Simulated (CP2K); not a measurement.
# C2H4Cl2Si (SMILES ClC1[SiH2]C1Cl): PM6

What is the vertical electron affinity of C2H4Cl2Si at PM6? 

Program for the calculation: CP2K 2026.2.

2 further runs of the same task are left out: 2 set aside as unsound or not needed.

## 1. Starting point

C2H4Cl2Si: 9 atoms, total charge 0, spin state singlet. SMILES: `ClC1[SiH2]C1Cl`. The coordinates come from a GFN2-xTB relaxation.

Bond lengths: Cl1–C2 1.766 Å, C2–Si3 1.903 Å, C2–C4 1.522 Å, Si3–C4 1.903 Å, C4–Cl5 1.767 Å, C2–H6 1.084 Å, Si3–H7 1.447 Å, Si3–H8 1.447 Å, C4–H9 1.084 Å. Some angles: Cl1–C2–Si3 121.9°, Cl1–C2–C4 115.5°, Si3–C2–C4 66.4°, C2–Si3–C4 47.1°, C2–C4–Si3 66.4°, C2–C4–Cl5 115.6°, Si3–C4–Cl5 121.9°, Cl1–C2–H6 109.3°, Si3–C2–H6 121.3°, C4–C2–H6 115.9°.

## 2. Energy and gradient at PM6

molecule.inp reads:

```
&GLOBAL
  PROJECT_NAME molecule
  RUN_TYPE ENERGY_FORCE
  PRINT_LEVEL MEDIUM
&END GLOBAL

&FORCE_EVAL
  METHOD Quickstep
  &DFT
    CHARGE 0
    MULTIPLICITY 1
    ! Quickstep
    &QS
      METHOD PM6
      EPS_DEFAULT 1.0E-10
      &SE
        &COULOMB
          CUTOFF [angstrom] 50
          RC_RANGE [angstrom] 0
        &END COULOMB
        &EXCHANGE
          CUTOFF [angstrom] 50
          RC_RANGE [angstrom] 0
        &END EXCHANGE
      &END SE
    &END QS
    &POISSON
      PERIODIC NONE
      POISSON_SOLVER ANALYTIC
    &END POISSON
    ! self-consistent field
    &SCF
      SCF_GUESS ATOMIC
      EPS_SCF 1.0E-06
      MAX_SCF 80
      &DIAGONALIZATION
        ALGORITHM STANDARD
      &END DIAGONALIZATION
      &MIXING
        METHOD DIRECT_P_MIXING
        ALPHA 0.4
      &END MIXING
    &END SCF
    ! extra output
    &PRINT
      &MOMENTS
        PERIODIC F
        REFERENCE COM
        MAX_MOMENT 1
      &END MOMENTS
      &MO ON
        ENERGIES T
        OCCUPATION_NUMBERS T
        NDIGITS 6
        &EACH
          QS_SCF 0
        &END EACH
        ADD_LAST NUMERIC
      &END MO
      &HIRSHFELD OFF
      &END HIRSHFELD
    &END PRINT
  &END DFT
  ! atoms, cell and kinds
  &SUBSYS
    &CELL
      ABC [angstrom] 16.3 16.3 14.9
      PERIODIC NONE
    &END CELL
    &COORD
      Cl    -2.006710    -0.994970    -0.871970
      C     -0.486030    -0.104580    -0.758720
      Si     0.970840    -0.732470     0.292770
      C     -0.280490     0.682010     0.527690
      Cl     0.176510     2.375890     0.321470
      H     -0.320910     0.442260    -1.679440
      H      2.287710    -0.365660    -0.182280
      H      0.737640    -1.915080     1.092960
      H     -1.078550     0.612610     1.257510
    &END COORD
    &TOPOLOGY
      &CENTER_COORDINATES
      &END CENTER_COORDINATES
    &END TOPOLOGY
  &END SUBSYS
  &PRINT
    &FORCES ON
    &END FORCES
  &END PRINT
&END FORCE_EVAL
```

The run is started by

```
$ OMP_NUM_THREADS=1 cp2k.psmp molecule.inp > molecule.out
```

What it wrote:

```text
CP2K| version string:                                       CP2K version 2026.2
[...]
 GLOBAL| Method name                                                        CP2K
[...]
 GLOBAL| Run type                                                   ENERGY_FORCE
[...]
                             - Atoms:                                          9
[...]
                             - Spherical basis functions:                     39
[...]
 Number of electrons:                                                         30
[...]
     1 P_Mix/Diag. 0.40E+00    0.0     0.74360072       -27.1476939753 -2.71E+01
[...]
    19 DIIS/Diag.  0.18E-06    0.0     0.00000028       -32.3487348138 -4.88E-12
  *** SCF run converged in    19 steps ***
  Core-core repulsion energy [eV]:                           1903.47583572858866
  Core Hamiltonian energy [eV]:                             -1387.80605206441987
  Two-electron integral energy [eV]:                        -2791.84724791418239
  Electronic energy [eV]:                                   -2783.72967602151130
  Total energy [eV]:                                         -880.25384029292229
  Atomic reference energy [eV]:                               880.71090484367198
  Heat of formation [kcal/mol]:                                10.54015976992422
[...]
 SE_DIPOLE| Moment [Debye]         -3.08635014       2.33245103      -0.93132052
 SE_DIPOLE| Derivative [a.u.]       0.00000000       0.00000000       0.00000000
 ENERGY| Total FORCE_EVAL ( QS ) energy [hartree]            -32.348734813825139
 FORCES| Atomic forces [hartree/bohr]
 FORCES|   Atom     x               y               z               |f|
 FORCES|      1 -2.64546928E-03  1.00626595E-03  4.41019052E-04   2.86453778E-03
 FORCES|      2  1.05656255E-02 -1.73755620E-02 -1.23234233E-03   2.03730525E-02
 FORCES|      3 -2.53176887E-02  1.92487334E-02 -7.76185963E-03   3.27375253E-02
 FORCES|      4  1.75251283E-02 -3.52757074E-03  9.82840279E-03   2.04002789E-02
 FORCES|      5 -1.37172310E-03  1.63487629E-03 -1.65625144E-03   2.70140955E-03
 FORCES|      6 -7.67475185E-04  6.72178551E-03 -1.07593211E-02   1.27096188E-02
 FORCES|      7  7.51488612E-03 -3.28642042E-03  3.68995916E-04   8.21037335E-03
 FORCES|      8  4.60989434E-03 -5.96377359E-03  3.36772806E-03   8.25586540E-03
 FORCES|      9 -1.01131780E-02  1.54166562E-03  7.40362867E-03   1.26280173E-02
 FORCES| Sum     1.66533454E-16 -6.17561557E-16 -7.42461648E-16
 FORCES| Total atomic force                                       9.79982126E-16
[...]
```

It took 0.46 s on 1 thread of Arm Neoverse N1, shared host; peak memory 0.14 GiB.

## 3. The doublet anion at the same level

gas.inp reads:

```
&GLOBAL
    PROJECT_NAME gas
    RUN_TYPE ENERGY_FORCE
    PRINT_LEVEL MEDIUM
&END

&FORCE_EVAL
    METHOD QUICKSTEP
    &DFT
        CHARGE -1
        MULTIPLICITY 2
        LSD T
        &QS
            METHOD PM6
            EPS_DEFAULT 1.0E-10
            &SE
                &COULOMB
                    CUTOFF [angstrom] 50
                    RC_RANGE [angstrom] 0
                &END
                &EXCHANGE
                    CUTOFF [angstrom] 50
                    RC_RANGE [angstrom] 0
                &END
            &END
        &END
        &POISSON
            PERIODIC NONE
            POISSON_SOLVER ANALYTIC
        &END
        &SCF
            SCF_GUESS ATOMIC
            EPS_SCF 1.0E-06
            MAX_SCF 30
            &OT
                MINIMIZER DIIS
                PRECONDITIONER FULL_ALL
            &END
            &OUTER_SCF
                EPS_SCF 1.0E-06
                MAX_SCF 10
            &END
        &END
        ! extra output
        &PRINT
            &MOMENTS
                PERIODIC F
                REFERENCE COM
                MAX_MOMENT 1
            &END
            &MO_CUBES
                NLUMO 1
                NHOMO -1
                WRITE_CUBE F
            &END
            &HIRSHFELD OFF
            &END
        &END
    &END
    &SUBSYS
        ! vacuum box
        &CELL
            ABC 16.3 16.3 14.9
            PERIODIC NONE
        &END
        &COORD
            Cl    -2.006710    -0.994970    -0.871970
            C     -0.486030    -0.104580    -0.758720
            Si     0.970840    -0.732470     0.292770
            C     -0.280490     0.682010     0.527690
            Cl     0.176510     2.375890     0.321470
            H     -0.320910     0.442260    -1.679440
            H      2.287710    -0.365660    -0.182280
            H      0.737640    -1.915080     1.092960
            H     -1.078550     0.612610     1.257510
        &END
        &TOPOLOGY
            &CENTER_COORDINATES
            &END
        &END
    &END
    &PRINT
        &FORCES ON
        &END
    &END
&END
```

The run is started by

```
$ OMP_NUM_THREADS=1 cp2k.psmp -i gas.inp > gas.out 2>&1
```

What it wrote:

```text
CP2K| version string:                                       CP2K version 2026.2
[...]
 GLOBAL| Method name                                                        CP2K
[...]
 GLOBAL| Run type                                                   ENERGY_FORCE
[...]
                             - Atoms:                                          9
[...]
                             - Spherical basis functions:                     39
[...]
 Number of electrons:                                                         16
[...]
     1 OT DIIS     0.15E+00    0.0     0.12756777       -27.9398993125 -2.79E+01
[...]
     2 OT DIIS     0.15E+00    0.0     0.00000097       -32.3883353368 -1.96E-10
  *** SCF run converged in     2 steps ***
  Core-core repulsion energy [eV]:                           1903.47583572858866
  Core Hamiltonian energy [eV]:                             -1414.37958048004771
  Two-electron integral energy [eV]:                        -2740.85536114544584
  Electronic energy [eV]:                                   -2784.80726105277063
  Total energy [eV]:                                         -881.33142532418208
  Atomic reference energy [eV]:                               880.71090484367198
  Heat of formation [kcal/mol]:                               -14.30954335521758
[...]
 SE_DIPOLE| Moment [Debye]          2.57009614      -1.93252084       0.77482049
 SE_DIPOLE| Derivative [a.u.]       0.00000000       0.00000000       0.00000000
 *** WARNING in qs_scf_post_se.F:140 :: Printing of MO cube files not ***
 *** implemented for Semi-Empirical method.                           ***
 ENERGY| Total FORCE_EVAL ( QS ) energy [hartree]            -32.388335337733544
 FORCES| Atomic forces [hartree/bohr]
 FORCES|   Atom     x               y               z               |f|
 FORCES|      1 -1.11365050E-02 -2.67746929E-03 -7.01042396E-04   1.14752798E-02
 FORCES|      2  1.03380964E-02 -1.61770770E-03 -9.36111286E-04   1.05056898E-02
 FORCES|      3 -8.05770514E-03  6.26035010E-03 -2.50925508E-03   1.05078521E-02
 FORCES|      4  3.26518528E-03 -8.38257478E-03  5.14604202E-03   1.03639155E-02
 FORCES|      5 -1.76564734E-04  1.08414871E-02 -2.71180227E-03   1.11768909E-02
 FORCES|      6 -6.27015848E-04  3.82771297E-03 -8.11351609E-03   8.99297941E-03
 FORCES|      7  1.03154118E-02 -9.88868452E-04 -1.07003429E-03   1.04177999E-02
 FORCES|      8  2.57511839E-03 -8.86294404E-03  5.00260801E-03   1.04980521E-02
 FORCES|      9 -6.49602105E-03  1.60001405E-03  5.89311137E-03   8.91555361E-03
 FORCES| Sum    -3.19189120E-16 -8.32667268E-16 -5.06539255E-16
 FORCES| Total atomic force                                       1.02557227E-15
[...]
```

Wall time 1.9 s (1 thread of Arm Neoverse N1, shared host); peak memory 0.14 GiB.

## 4. Outcome

At PM6:

```
                                                    quantity           value
                             singlet C2H4Cl2Si: total energy    -32.34873 Eh
                            singlet C2H4Cl2Si: dipole moment          3.98 D
                              singlet C2H4Cl2Si: HOMO energy        -9.14 eV
singlet C2H4Cl2Si: heat of formation at this unrelaxed shape   10.5 kcal/mol
                 singlet C2H4Cl2Si: largest force on an atom      1.683 eV/Å
                                 doublet anion: total energy    -32.38834 Eh
    doublet anion: heat of formation at this unrelaxed shape  -14.3 kcal/mol
                     doublet anion: largest force on an atom      0.590 eV/Å
           vertical electron affinity (to the doublet anion)        1.078 eV
```

At fixed nuclei the extra electron is bound by 1.08 eV (25 kcal/mol). The largest force (singlet C2H4Cl2Si) is 1.68 eV/Å: the shape isn't a stationary point for this species at this level. A minimal valence basis can't be trusted even for the sign of an electron affinity.
